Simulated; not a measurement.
## CH5BOS, SMILES CSBO: a single point from an input written key by key

Run with the program's Python interface.

The script, `deck_ch5bos.py`:
```python
# -*- coding: utf-8 -*-
"""CH5BOS through the session interface."""

import dft

DECK = """
crystal:
  periodic: [false, false, false]
  atoms:
    - { symbol: C, position_ang: [-0.2641, 1.0918, -0.9488] }
    - { symbol: S, position_ang: [1.165, 0.148, -0.5798] }
    - { symbol: B, position_ang: [0.1969, -1.1049, 0.4544] }
    - { symbol: O, position_ang: [0.1406, -0.8758, 1.8986] }
    - { symbol: H, position_ang: [-1.055, 0.5108, -1.5223] }
    - { symbol: H, position_ang: [-0.7623, 1.5492, -0.0272] }
    - { symbol: H, position_ang: [0.0065, 1.993, -1.6013] }
    - { symbol: H, position_ang: [-0.1964, -2.0497, -0.0458] }
    - { symbol: H, position_ang: [0.8573, -1.3086, 2.3552] }
basis:
  gaussian: { orbitals: def2-SVP, nuclear_model: point }
hamiltonian:
  xc: r2scan
"""

session = dft.Session.from_yaml(DECK)
data = session.plan(threads=1).execute().report

for key in ("converged", "free_energy_ev", "reference_energy_ev", "n_frozen", "n_occupied", "n_virtual"):
    print(f"{key:22s} {data[key]}")
symbols = ["C", "S", "B", "O", "H", "H", "H", "H", "H"]
```

Output of `python deck_ch5bos.py`:
```text
converged              True
free_energy_ev         -14668.36099427393
reference_energy_ev    -14668.36099427393
n_frozen               0
n_occupied             [20, 20]
n_virtual              [65, 65]
```

What to keep in mind:
- The settings weren't tested for convergence.
- The geometry is a force-field or estimated start, not a minimum of this method, and the basis set is short of its limit.
- It ran for 2.9 s on 1 thread of Arm Neoverse V2 (shared host), peak memory 0.17 GiB.
